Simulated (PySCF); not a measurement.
**One shape, several levels: singlet C2H5GeSi+**

We compute a comparison of 6 runs (HF/STO-3G, HF/3-21G, B3LYP/6-31G*, B2PLYP/cc-pVDZ, wB97M-V/cc-pVDZ, SCS-MP2/cc-pVDZ) of singlet C2H5GeSi+. 

Program for the calculation: PySCF 2.14.0.

1 further run of the same task is left out (set aside as unsound or not needed).

### 1 Starting point

C2H5GeSi+ has 9 atoms, charge +1, and is taken as a singlet. SMILES of the parent species: `[SiH2]C#[C][GeH3]`. The coordinates come from a PBE0-D4/def2-TZVP relaxation. That shape belongs to the parent species and isn't relaxed for this state.

Bond lengths: Si1–C2 1.801 Å, C2–C3 1.218 Å, C3–Ge4 1.901 Å, Si1–H5 1.484 Å, Si1–H6 1.484 Å, Ge4–H7 1.533 Å, Ge4–H8 1.533 Å, Ge4–H9 1.533 Å. Some angles: Si1–C2–C3 174.7°, C2–C3–Ge4 179.2°, C2–Si1–H5 111.7°, C2–Si1–H6 111.7°, C3–Ge4–H7 108.6°, C3–Ge4–H8 108.5°, C3–Ge4–H9 108.5°, H5–Si1–H6 112.4°, H7–Ge4–H8 110.3°, H7–Ge4–H9 110.3°.

### 2 The energy at HF/STO-3G (run 1)

Contents of calc.py:

```python
from pyscf import gto

mol = gto.M(
    atom='''
Si       0.082100       2.336500      -1.455900
C        0.032400       0.807000      -0.505500
C        0.108500      -0.236500       0.118500
Ge       0.202100      -1.863500       1.097100
H       -0.734500       2.241800      -2.691100
H       -0.281900       3.510600      -0.624700
H        1.629300      -2.414600       0.994600
H       -0.796600      -2.855500       0.490500
H       -0.152800      -1.572100       2.559500
''',
    max_memory=1860,
    basis='sto-3g',
    charge=1,
    verbose=4,
)

calc0 = mol.RHF()
calc0.conv_tol = 1e-10
calc0.kernel()
if not calc0.converged:
    calc0 = calc0.newton().run(calc0.mo_coeff, calc0.mo_occ)

e_tot = calc0.e_tot
print('Final energy', e_tot)
```

Command:

```
$ OMP_NUM_THREADS=1 python calc.py
```

Standard output:

```text
PySCF version 2.14.0

[... 67 lines left out ...]
converged SCF energy = -2414.78874319499
Final energy -2414.788743194989
```

Wall time 0.89 s (1 thread of Intel Xeon 6975P-C (Granite Rapids), shared host); peak memory 0.12 GiB.

### 3 A single-point energy at HF/3-21G (run 2)

Contents of calc.py:

```python
from pyscf import gto

system = gto.M(
    atom=[
    ('Si', (0.082100, 2.336500, -1.455900)),
    ('C', (0.032400, 0.807000, -0.505500)),
    ('C', (0.108500, -0.236500, 0.118500)),
    ('Ge', (0.202100, -1.863500, 1.097100)),
    ('H', (-0.734500, 2.241800, -2.691100)),
    ('H', (-0.281900, 3.510600, -0.624700)),
    ('H', (1.629300, -2.414600, 0.994600)),
    ('H', (-0.796600, -2.855500, 0.490500)),
    ('H', (-0.152800, -1.572100, 2.559500)),
],
    charge=1,
    basis='3-21g',
    max_memory=1860,
    verbose=3,
    spin=0,
)

mf = system.RHF()
mf.conv_tol = 1e-10
mf.kernel()
if not mf.converged:
    mf = mf.newton().run(mf.mo_coeff, mf.mo_occ)

e_final = mf.e_tot
print('E(%s) = %.9f' % ('HF', e_final))
```

Command:

```
$ OMP_NUM_THREADS=1 python calc.py
```

Standard output:

```text
converged SCF energy = -2430.58082017082
E(HF) = -2430.580820171
```

It took 0.99 s on 1 thread of Intel Xeon 6975P-C (Granite Rapids), shared host; peak memory 0.13 GiB.

Runs 3 to 5 aren't shown in full; the table further down has their settings and results.

### 4 The energy at SCS-MP2/cc-pVDZ (run 6)

Contents of mol.xyz:

```xyz
9
C2H5GeSi
Si     0.082100     2.336500    -1.455900
C      0.032400     0.807000    -0.505500
C      0.108500    -0.236500     0.118500
Ge     0.202100    -1.863500     1.097100
H     -0.734500     2.241800    -2.691100
H     -0.281900     3.510600    -0.624700
H      1.629300    -2.414600     0.994600
H     -0.796600    -2.855500     0.490500
H     -0.152800    -1.572100     2.559500
```

Contents of input.py:

```python
from pyscf import gto, mp

mol = gto.Mole()
mol.atom = 'mol.xyz'
mol.spin = 0
mol.basis = 'cc-pvdz'
mol.charge = 1
mol.verbose = 4
mol.max_memory = 1860
mol.build()

mf = mol.RHF()
mf.conv_tol = 1e-10
mf.kernel()
if not mf.converged:
    mf = mf.newton().run(mf.mo_coeff, mf.mo_occ)

pt = mp.MP2(mf, frozen=16).run()
etot = mf.e_tot + 1.2 * pt.e_corr_os + pt.e_corr_ss / 3
print('E = %.10f Eh' % etot)
```

Command:

```
$ OMP_NUM_THREADS=1 python input.py
```

Standard output:

```text
PySCF version 2.14.0

[... 69 lines left out ...]
converged SCF energy = -2442.53700318248
[... 1 line left out ...]
******** <class 'pyscf.mp.mp2.RMP2'> ********
nocc = 15, nmo = 82
frozen orbitals 16
E(RMP2) = -2442.98212227245  E_corr = -0.445119089971849
E(SCS-RMP2) = -2442.98510792972  E_corr = -0.448104747236554
E_corr(same-spin) = -0.0992748008419208
E_corr(oppo-spin) = -0.345844289129928
E = -2442.9851079297 Eh
```

Wall time 3.6 s (1 thread of Intel Xeon 6975P-C (Granite Rapids), shared host); peak memory 0.24 GiB.

### 5 All runs side by side

```csv
run,level,integration grid,frozen core orbitals,energy (Eh),HOMO energy (eV),LUMO energy (eV),HOMO–LUMO gap (eV),wall time
1,HF/STO-3G,–,–,-2414.788743,-14.01,-4.24,9.76,0.89 s
2,HF/3-21G,–,–,-2430.580820,-15.79,-6.93,8.86,0.99 s
3,B3LYP/6-31G* (spherical functions),5,–,-2445.068609,-12.92,-9.99,2.93,19 s
4,B2PLYP/cc-pVDZ,5,16,-2444.650140,-14.11,-8.73,5.37,22 s
5,wB97M-V/cc-pVDZ,5,–,-2445.092118,-15.22,-7.97,7.24,2.4 min
6,SCS-MP2/cc-pVDZ,–,16,-2442.985108,-15.79,-6.75,9.04,3.6 s
```

### 6 Results

| quantity | value |
| --- | --- |
| run 6: total energy | -2442.98511 Eh |
| run 6: HOMO energy (Hartree–Fock orbitals) | -15.79 eV |
| run 6: LUMO energy (Hartree–Fock orbitals) | -6.75 eV |
| run 6: HOMO–LUMO gap (Hartree–Fock orbitals) | 9.04 eV |
| run 6: correlation energy (16 core orbitals frozen) | -448.1 mEh |

**Reading.** Over runs 1, 2, 3, 4, 5 the HOMO–LUMO gap runs from 2.93 eV (B3LYP/6-31G*) to 9.76 eV (HF/STO-3G). The two ends differ in method and basis. Totals of different functionals can't be ranked against each other. In run 1 the basis is minimal, so the values are rough. All runs together took 3.1 min, the longest 2.4 min.
